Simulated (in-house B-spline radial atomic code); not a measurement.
**Pa²⁺: a test of the convergence tolerance**

How far can the convergence tolerance be changed before the Pa²⁺ run goes wrong?

Program: in-house B-spline radial atomic code version 1. Level of theory: non-relativistic PBE, spherical fractional occupations, point nucleus, basis-set limit. These are calculated values, not measurements, unless marked.

### Step 1. The atom as given

```
element       : protactinium (Z = 91)
charge        : +2
electrons     : 89
configuration : [Rn] 5f2 6d1
Hamiltonian   : non-relativistic
nucleus       : point
```

The outer shells:

[Rn] 5f2 6d1
```
[Rn] core
5f [↑ ][↑ ][  ][  ][  ][  ][  ]
6d [↑ ][  ][  ][  ][  ]
```

The boxes only draw the filling; these runs are spin-restricted and spherical.

A run counts as converged when the orbital gradient is under the tolerance times 91 hartree (or under the basis's noise floor) and the energy moved by less than 1e-8 hartree times the root of its size. Energy differences under 8e-05 hartree are noise.

### Step 2. Reference run with standard settings

The run's settings:

```ini
Z = 91
electrons = 89.0
configuration = [Rn] 5f2 6d1
hamiltonian = nr
method = pbe,pbe
spin_polarised = False
knot_spacing = 0.22
spline_order = 8
gauss_points = 12
box_radius = 22.22
max_iterations = 70
damping = 0.5
damped_steps = 3
diis_vectors = 10
tolerance = 1e-08
start = Thomas-Fermi
```

Run with:

```sh
$ python run_scf.py task.json out
```

The settings of every run stand in task.json; they run in order.

The program writes no log. Results of the run, from its result record (rounded, main fields):

```text
{
  "status": "converged",
  "scf [iteration, energy, orbital gradient]": [
    [1, -24999.7053394, 1.19],
    [2, -25003.5138855, 0.459],
    [3, -25010.4020232, 0.0774],
    [4, -25010.5655573, 0.0186],
    [5, -25010.5784808, 0.00833],
    [6, -25010.5812048, 0.00201],
    [7, -25010.5812831, 0.000716],
    [8, -25010.5813084, 4.8e-05],
    [9, -25010.5813085, 7.9e-07]
  ],
  "energy [hartree]": {"total": -25010.5813085, "kinetic": 25005.4961108, "nuclear": -59292.9592981, "coulomb": 9704.03785808, "xc": -427.155979283},
  "orbitals [hartree, bohr; first row names the columns]": [
    ["name", "occ", "eps", "<r>"],
    ["1s", 2.0, -3608.9569, 0.016619],
    ["2s", 2.0, -624.60019, 0.069587],
    ["2p", 6.0, -604.03976, 0.058687],
    ["3s", 2.0, -156.97029, 0.17343],
    ["3p", 6.0, -146.94576, 0.16452],
    ["3d", 10.0, -128.22204, 0.14263],
    ["4s", 2.0, -39.55345, 0.37104],
    ["4p", 6.0, -34.951167, 0.37073],
    ["4d", 10.0, -26.380415, 0.36761],
    ["5s", 2.0, -8.9119628, 0.77091],
    ["5p", 6.0, -7.1534555, 0.80538],
    ["4f", 14.0, -14.534576, 0.35604],
    ["5d", 10.0, -4.0976801, 0.90119],
    ["6s", 2.0, -1.7171321, 1.7178],
    ["6p", 6.0, -1.2289617, 1.9243],
    ["5f", 2.0, -0.746855, 1.3605],
    ["6d", 1.0, -0.54440007, 2.6945]
  ],
  "sum_r [bohr^k]": {"-1": 651.571, "1": 50.69482, "2": 64.52422},
  "density_at_nucleus [bohr^-3]": 543730.6,
  "mass_velocity [hartree]": -5897.102,
  "darwin [hartree]": 4138.812
}
```

It took 0.29 s on 1 thread, shared host.

### Step 3. Convergence tolerance 0.01

Settings: those of step 2 with these lines changed.

```diff
@@ -14,3 +14,3 @@
 diis_vectors = 10
-tolerance = 1e-08
+tolerance = 0.01
 start = Thomas-Fermi
```

From the record:

```text
{
  "status": "converged",
  "scf [iteration, energy, orbital gradient]": [
    [1, -24999.7053394, 1.19],
    [2, -25003.5138855, 0.459],
    [3, -25010.4020232, 0.0774],
    [4, -25010.5655573, 0.0186],
    [5, -25010.5784808, 0.00833],
    [6, -25010.5812048, 0.00201],
    [7, -25010.5812831, 0.000716],
    [8, -25010.5813084, 4.8e-05],
    [9, -25010.5813085, 7.9e-07]
  ],
  "energy [hartree]": {"total": -25010.5813085, "kinetic": 25005.4961108, "nuclear": -59292.9592981, "coulomb": 9704.03785808, "xc": -427.155979283},
  "orbitals [hartree, bohr; first row names the columns]": [
    ["name", "occ", "eps", "<r>"],
    ["1s", 2.0, -3608.9569, 0.016619],
    ["2s", 2.0, -624.60019, 0.069587],
    ["2p", 6.0, -604.03976, 0.058687],
    ["3s", 2.0, -156.97029, 0.17343],
    ["3p", 6.0, -146.94576, 0.16452],
    ["3d", 10.0, -128.22204, 0.14263],
    ["4s", 2.0, -39.55345, 0.37104],
    ["4p", 6.0, -34.951167, 0.37073],
    ["4d", 10.0, -26.380415, 0.36761],
    ["5s", 2.0, -8.9119628, 0.77091],
    ["5p", 6.0, -7.1534555, 0.80538],
    ["4f", 14.0, -14.534576, 0.35604],
    ["5d", 10.0, -4.0976801, 0.90119],
    ["6s", 2.0, -1.7171321, 1.7178],
    ["6p", 6.0, -1.2289617, 1.9243],
    ["5f", 2.0, -0.746855, 1.3605],
    ["6d", 1.0, -0.54440007, 2.6945]
  ],
  "sum_r [bohr^k]": {"-1": 651.571, "1": 50.69482, "2": 64.52422},
  "energy_minus_base [hartree]": -2.83762347e-10
}
```

Run time: 0.18 s. Hardware: 1 thread, shared host.

energy_minus_base is the energy less that of the reference run.

### Step 4. Convergence tolerance 0.001

Settings: those of step 3 with these lines changed.

```diff
@@ -14,3 +14,3 @@
 diis_vectors = 10
-tolerance = 0.01
+tolerance = 0.001
 start = Thomas-Fermi
```

From the record:

```text
{
  "status": "converged",
  "scf [iteration, energy, orbital gradient]": [
    [1, -24999.7053394, 1.19],
    [2, -25003.5138855, 0.459],
    [3, -25010.4020232, 0.0774],
    [4, -25010.5655573, 0.0186],
    [5, -25010.5784808, 0.00833],
    [6, -25010.5812048, 0.00201],
    [7, -25010.5812831, 0.000716],
    [8, -25010.5813084, 4.8e-05],
    [9, -25010.5813085, 7.9e-07]
  ],
  "energy [hartree]": {"total": -25010.5813085, "kinetic": 25005.4961108, "nuclear": -59292.9592981, "coulomb": 9704.03785808, "xc": -427.155979283},
  "orbitals [hartree, bohr; first row names the columns]": [
    ["name", "occ", "eps", "<r>"],
    ["1s", 2.0, -3608.9569, 0.016619],
    ["2s", 2.0, -624.60019, 0.069587],
    ["2p", 6.0, -604.03976, 0.058687],
    ["3s", 2.0, -156.97029, 0.17343],
    ["3p", 6.0, -146.94576, 0.16452],
    ["3d", 10.0, -128.22204, 0.14263],
    ["4s", 2.0, -39.55345, 0.37104],
    ["4p", 6.0, -34.951167, 0.37073],
    ["4d", 10.0, -26.380415, 0.36761],
    ["5s", 2.0, -8.9119628, 0.77091],
    ["5p", 6.0, -7.1534555, 0.80538],
    ["4f", 14.0, -14.534576, 0.35604],
    ["5d", 10.0, -4.0976801, 0.90119],
    ["6s", 2.0, -1.7171321, 1.7178],
    ["6p", 6.0, -1.2289617, 1.9243],
    ["5f", 2.0, -0.746855, 1.3605],
    ["6d", 1.0, -0.54440007, 2.6945]
  ],
  "sum_r [bohr^k]": {"-1": 651.571, "1": 50.69482, "2": 64.52422},
  "energy_minus_base [hartree]": -2.83762347e-10
}
```

Wall time 0.13 s (1 thread, shared host).

### Step 5. Convergence tolerance 0.0001

Settings: those of step 4 with these lines changed.

```diff
@@ -14,3 +14,3 @@
 diis_vectors = 10
-tolerance = 0.001
+tolerance = 0.0001
 start = Thomas-Fermi
```

From the record:

```text
{
  "status": "converged",
  "scf [iteration, energy, orbital gradient]": [
    [1, -24999.7053394, 1.19],
    [2, -25003.5138855, 0.459],
    [3, -25010.4020232, 0.0774],
    [4, -25010.5655573, 0.0186],
    [5, -25010.5784808, 0.00833],
    [6, -25010.5812048, 0.00201],
    [7, -25010.5812831, 0.000716],
    [8, -25010.5813084, 4.8e-05],
    [9, -25010.5813085, 7.9e-07]
  ],
  "energy [hartree]": {"total": -25010.5813085, "kinetic": 25005.4961108, "nuclear": -59292.9592981, "coulomb": 9704.03785808, "xc": -427.155979283},
  "orbitals [hartree, bohr; first row names the columns]": [
    ["name", "occ", "eps", "<r>"],
    ["1s", 2.0, -3608.9569, 0.016619],
    ["2s", 2.0, -624.60019, 0.069587],
    ["2p", 6.0, -604.03976, 0.058687],
    ["3s", 2.0, -156.97029, 0.17343],
    ["3p", 6.0, -146.94576, 0.16452],
    ["3d", 10.0, -128.22204, 0.14263],
    ["4s", 2.0, -39.55345, 0.37104],
    ["4p", 6.0, -34.951167, 0.37073],
    ["4d", 10.0, -26.380415, 0.36761],
    ["5s", 2.0, -8.9119628, 0.77091],
    ["5p", 6.0, -7.1534555, 0.80538],
    ["4f", 14.0, -14.534576, 0.35604],
    ["5d", 10.0, -4.0976801, 0.90119],
    ["6s", 2.0, -1.7171321, 1.7178],
    ["6p", 6.0, -1.2289617, 1.9243],
    ["5f", 2.0, -0.746855, 1.3605],
    ["6d", 1.0, -0.54440007, 2.6945]
  ],
  "sum_r [bohr^k]": {"-1": 651.571, "1": 50.69482, "2": 64.52422},
  "energy_minus_base [hartree]": -2.83762347e-10
}
```

Wall time 0.11 s (1 thread, shared host).

### Step 6. Convergence tolerance 1e-05

Settings: those of step 5 with these lines changed.

```diff
@@ -14,3 +14,3 @@
 diis_vectors = 10
-tolerance = 0.0001
+tolerance = 1e-05
 start = Thomas-Fermi
```

From the record:

```text
{
  "status": "converged",
  "scf [iteration, energy, orbital gradient]": [
    [1, -24999.7053394, 1.19],
    [2, -25003.5138855, 0.459],
    [3, -25010.4020232, 0.0774],
    [4, -25010.5655573, 0.0186],
    [5, -25010.5784808, 0.00833],
    [6, -25010.5812048, 0.00201],
    [7, -25010.5812831, 0.000716],
    [8, -25010.5813084, 4.8e-05],
    [9, -25010.5813085, 7.9e-07]
  ],
  "energy [hartree]": {"total": -25010.5813085, "kinetic": 25005.4961108, "nuclear": -59292.9592981, "coulomb": 9704.03785808, "xc": -427.155979283},
  "orbitals [hartree, bohr; first row names the columns]": [
    ["name", "occ", "eps", "<r>"],
    ["1s", 2.0, -3608.9569, 0.016619],
    ["2s", 2.0, -624.60019, 0.069587],
    ["2p", 6.0, -604.03976, 0.058687],
    ["3s", 2.0, -156.97029, 0.17343],
    ["3p", 6.0, -146.94576, 0.16452],
    ["3d", 10.0, -128.22204, 0.14263],
    ["4s", 2.0, -39.55345, 0.37104],
    ["4p", 6.0, -34.951167, 0.37073],
    ["4d", 10.0, -26.380415, 0.36761],
    ["5s", 2.0, -8.9119628, 0.77091],
    ["5p", 6.0, -7.1534555, 0.80538],
    ["4f", 14.0, -14.534576, 0.35604],
    ["5d", 10.0, -4.0976801, 0.90119],
    ["6s", 2.0, -1.7171321, 1.7178],
    ["6p", 6.0, -1.2289617, 1.9243],
    ["5f", 2.0, -0.746855, 1.3605],
    ["6d", 1.0, -0.54440007, 2.6945]
  ],
  "sum_r [bohr^k]": {"-1": 651.571, "1": 50.69482, "2": 64.52422},
  "energy_minus_base [hartree]": -2.83762347e-10
}
```

Wall time 0.11 s (1 thread, shared host).

### Step 7. Convergence tolerance 1e-06

Settings: those of step 6 with these lines changed.

```diff
@@ -14,3 +14,3 @@
 diis_vectors = 10
-tolerance = 1e-05
+tolerance = 1e-06
 start = Thomas-Fermi
```

From the record:

```text
{
  "status": "converged",
  "scf [iteration, energy, orbital gradient]": [
    [1, -24999.7053394, 1.19],
    [2, -25003.5138855, 0.459],
    [3, -25010.4020232, 0.0774],
    [4, -25010.5655573, 0.0186],
    [5, -25010.5784808, 0.00833],
    [6, -25010.5812048, 0.00201],
    [7, -25010.5812831, 0.000716],
    [8, -25010.5813084, 4.8e-05],
    [9, -25010.5813085, 7.9e-07]
  ],
  "energy [hartree]": {"total": -25010.5813085, "kinetic": 25005.4961108, "nuclear": -59292.9592981, "coulomb": 9704.03785808, "xc": -427.155979283},
  "orbitals [hartree, bohr; first row names the columns]": [
    ["name", "occ", "eps", "<r>"],
    ["1s", 2.0, -3608.9569, 0.016619],
    ["2s", 2.0, -624.60019, 0.069587],
    ["2p", 6.0, -604.03976, 0.058687],
    ["3s", 2.0, -156.97029, 0.17343],
    ["3p", 6.0, -146.94576, 0.16452],
    ["3d", 10.0, -128.22204, 0.14263],
    ["4s", 2.0, -39.55345, 0.37104],
    ["4p", 6.0, -34.951167, 0.37073],
    ["4d", 10.0, -26.380415, 0.36761],
    ["5s", 2.0, -8.9119628, 0.77091],
    ["5p", 6.0, -7.1534555, 0.80538],
    ["4f", 14.0, -14.534576, 0.35604],
    ["5d", 10.0, -4.0976801, 0.90119],
    ["6s", 2.0, -1.7171321, 1.7178],
    ["6p", 6.0, -1.2289617, 1.9243],
    ["5f", 2.0, -0.746855, 1.3605],
    ["6d", 1.0, -0.54440007, 2.6945]
  ],
  "sum_r [bohr^k]": {"-1": 651.571, "1": 50.69482, "2": 64.52422},
  "energy_minus_base [hartree]": -2.83762347e-10
}
```

Run time: 0.14 s. Hardware: 1 thread, shared host.

### Step 8. Convergence tolerance 1e-10

Settings: those of step 7 with these lines changed.

```diff
@@ -14,3 +14,3 @@
 diis_vectors = 10
-tolerance = 1e-06
+tolerance = 1e-10
 start = Thomas-Fermi
```

From the record:

```text
{
  "status": "converged",
  "scf [iteration, energy, orbital gradient]": [
    [1, -24999.7053394, 1.19],
    [2, -25003.5138855, 0.459],
    [3, -25010.4020232, 0.0774],
    [4, -25010.5655573, 0.0186],
    [5, -25010.5784808, 0.00833],
    [6, -25010.5812048, 0.00201],
    [7, -25010.5812831, 0.000716],
    [8, -25010.5813084, 4.8e-05],
    [9, -25010.5813085, 7.9e-07],
    [10, -25010.5813085, 6.23e-08]
  ],
  "energy [hartree]": {"total": -25010.5813085, "kinetic": 25005.4961853, "nuclear": -59292.9597412, "coulomb": 9704.0382335, "xc": -427.155986218},
  "orbitals [hartree, bohr; first row names the columns]": [
    ["name", "occ", "eps", "<r>"],
    ["1s", 2.0, -3608.9569, 0.016619],
    ["2s", 2.0, -624.60018, 0.069587],
    ["2p", 6.0, -604.03975, 0.058687],
    ["3s", 2.0, -156.97028, 0.17343],
    ["3p", 6.0, -146.94575, 0.16452],
    ["3d", 10.0, -128.22204, 0.14263],
    ["4s", 2.0, -39.553446, 0.37104],
    ["4p", 6.0, -34.951163, 0.37073],
    ["4d", 10.0, -26.38041, 0.36761],
    ["5s", 2.0, -8.9119587, 0.77091],
    ["5p", 6.0, -7.1534514, 0.80538],
    ["4f", 14.0, -14.534572, 0.35604],
    ["5d", 10.0, -4.0976762, 0.90119],
    ["6s", 2.0, -1.7171299, 1.7178],
    ["6p", 6.0, -1.2289598, 1.9243],
    ["5f", 2.0, -0.74685205, 1.3605],
    ["6d", 1.0, -0.54439899, 2.6945]
  ],
  "sum_r [bohr^k]": {"-1": 651.571, "1": 50.6948, "2": 64.52416},
  "energy_minus_base [hartree]": -3.0559022e-10
}
```

It took 0.2 s on 1 thread, shared host.

### Step 9. Convergence tolerance 1e-13

Settings: those of step 8 with these lines changed.

```diff
@@ -14,3 +14,3 @@
 diis_vectors = 10
-tolerance = 1e-10
+tolerance = 1e-13
 start = Thomas-Fermi
```

From the record:

```text
{
  "status": "converged",
  "scf [iteration, energy, orbital gradient]": [
    [1, -24999.7053394, 1.19],
    [2, -25003.5138855, 0.459],
    [3, -25010.4020232, 0.0774],
    [4, -25010.5655573, 0.0186],
    [5, -25010.5784808, 0.00833],
    [6, -25010.5812048, 0.00201],
    [7, -25010.5812831, 0.000716],
    [8, -25010.5813084, 4.8e-05],
    [9, -25010.5813085, 7.9e-07],
    [10, -25010.5813085, 6.23e-08]
  ],
  "energy [hartree]": {"total": -25010.5813085, "kinetic": 25005.4961853, "nuclear": -59292.9597412, "coulomb": 9704.0382335, "xc": -427.155986218},
  "orbitals [hartree, bohr; first row names the columns]": [
    ["name", "occ", "eps", "<r>"],
    ["1s", 2.0, -3608.9569, 0.016619],
    ["2s", 2.0, -624.60018, 0.069587],
    ["2p", 6.0, -604.03975, 0.058687],
    ["3s", 2.0, -156.97028, 0.17343],
    ["3p", 6.0, -146.94575, 0.16452],
    ["3d", 10.0, -128.22204, 0.14263],
    ["4s", 2.0, -39.553446, 0.37104],
    ["4p", 6.0, -34.951163, 0.37073],
    ["4d", 10.0, -26.38041, 0.36761],
    ["5s", 2.0, -8.9119587, 0.77091],
    ["5p", 6.0, -7.1534514, 0.80538],
    ["4f", 14.0, -14.534572, 0.35604],
    ["5d", 10.0, -4.0976762, 0.90119],
    ["6s", 2.0, -1.7171299, 1.7178],
    ["6p", 6.0, -1.2289598, 1.9243],
    ["5f", 2.0, -0.74685205, 1.3605],
    ["6d", 1.0, -0.54439899, 2.6945]
  ],
  "sum_r [bohr^k]": {"-1": 651.571, "1": 50.6948, "2": 64.52416},
  "energy_minus_base [hartree]": -3.0559022e-10
}
```

Wall time 0.19 s (1 thread, shared host).

### Step 10. What each setting did

| run | outcome | iterations | energy less the reference (hartree) |
| --- | --- | --- | --- |
| reference | converged | 9 | 0 |
| convergence tolerance 0.01 | converged | 9 | below noise |
| convergence tolerance 0.001 | converged | 9 | below noise |
| convergence tolerance 0.0001 | converged | 9 | below noise |
| convergence tolerance 1e-05 | converged | 9 | below noise |
| convergence tolerance 1e-06 | converged | 9 | below noise |
| convergence tolerance 1e-10 | converged | 10 | below noise |
| convergence tolerance 1e-13 | converged | 10 | below noise |

**Reading.** Of 7 changed inputs, 7 gave the reference energy within 8e-05 hartree. No value tried here spoils the result.
